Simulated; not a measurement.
# GeC (singlet): inputs that go wrong at distance Ge1–C2 = 1.524 Å

3 inputs are run for GeC (singlet) as typed; the log has to tell whether the result can be used and what must change.

Computed with an electronic-structure code, Gaussian basis. Level: the settings change from run to run.

26 further runs of the same task are left out: 2 for a known fault of the program, 15 that didn't finish, 9 set aside as unsound or not needed.

### Step 1. The geometry

The geometry derives from a PBE0/def2-TZVP stationary point (not a proven minimum). One bond is set to the value named and the two fragments are kept rigid. No spin-orbit coupling is included. The filled d shell of Ge may be among the frozen orbitals whatever the setting's name suggests; the logs give the count.

2 atoms, charge 0, spin multiplicity 1.

Atoms are counted from 1 here; the program's logs count them from 0.

Bond lengths: Ge1–C2 1.524 Å.

Coordinates:

```mol
CGe
  3D, bonds by distance, orders not assigned

  2  1  0  0  0  0  0  0  0  0999 V2000
    0.0000    0.0000    0.0000 Ge  0  0
    0.0000    0.0000    1.5240 C   0  0
  1  2  8  0
M  END
```

### Step 2. Try 1

Input file in.yaml:

```yaml
crystal:
  periodic: [false, false, false]
  atoms:
    - {symbol: Ge, position_ang: [0.000000, 0.000000, 0.000000]}
    - {symbol: C, position_ang: [0.000000, 0.000000, 1.524000]}
basis:
  gaussian: {orbitals: 6-31G}
magnetization: {spin_polarized: false, initial_magnetization: 1}
correlation: {method: bccd_t, electrons: outside_noble_gas}
accuracy: high
output: {forces: true}
```

Launch:

```
$ dft run in.yaml --threads 1 --pin off --events-out ev --progress --plain --max-ram 2393MiB
```

The program printed:

```text
Error: a molecule whose nuclei and cores have a total charge of 38 cannot have a net charge of 0 together with 1 unpaired electrons
```

Wall time 0.06 s (1 thread of AMD EPYC 7R43, shared host).

What is wrong: The run was refused. The number of unpaired electrons doesn't fit the electron count. To mend it, make charge and initial_magnetization agree.

### Step 3. Try 2

Input file in.yaml:

```yaml
crystal:
  periodic: [false, false, false]
  atoms:
    - {symbol: Ge, position_ang: [0.000000, 0.000000, 0.000000]}
    - {symbol: C, position_ang: [0.000000, 0.000000, 1.524000]}
basis:
  gaussian: {orbitals: 6-31G, fitting: {mean_field: def2-universal-jkfit}}
hamiltonian: {xc: r2scan}
correlation: {method: sc_nevpt2, electrons: outside_noble_gas, active_space: {window: {electrons: 2, orbitals: 2}}}
scf: {lower_state_search: off}
```

Same command.

The program printed:

```text
Error: invalid value for `correlation.active_space`: it starts from restricted Hartree–Fock orbitals; set hamiltonian.xc: hf without magnetization.spin_polarized
```

Run time: 0.06 s. Hardware: 1 thread of AMD EPYC 7R43, shared host.

Diagnosis: The run was refused. An active space is asked on a functional's orbitals. Cure: start from Hartree-Fock.

### Step 4. Try 3

Input file in.yaml:

```yaml
crystal:
  periodic: [false, false, false]
  atoms:
    - {symbol: Ge, position_ang: [0.000000, 0.000000, 0.000000]}
    - {symbol: C, position_ang: [0.000000, 0.000000, 1.524000]}
basis:
  gaussian: {orbitals: 6-31G}
correlation: {active_space: {window: {electrons: 2, orbitals: 2}, states: [{multiplicity: 1, weights: []}]}}
accuracy: high
scf: {lower_state_search: full}
```

Launched as before.

The program printed:

```text
Error: set 0 has no weights, but each of its states needs one positive weight
```

Wall time 0.06 s (1 thread of AMD EPYC 7R43, shared host).

What is wrong: The run was refused. The list of states asked for (weights, spin or count) can't be met. To mend it, mend what the message names.

### Step 5. Summary

| try | level | ended | cause | time |
| --- | --- | --- | --- | --- |
| 1 | BCCD(T) on ROHF/6-31G | refused | the number of unpaired electrons doesn't fit the electron count | 0.06 s |
| 2 | NEVPT2(2,2)/6-31G | refused | an active space is asked on a functional's orbitals | 0.06 s |
| 3 | CASSCF(2,2)/6-31G | refused | the list of states asked for (weights, spin or count) can't be met | 0.06 s |

3 refused.
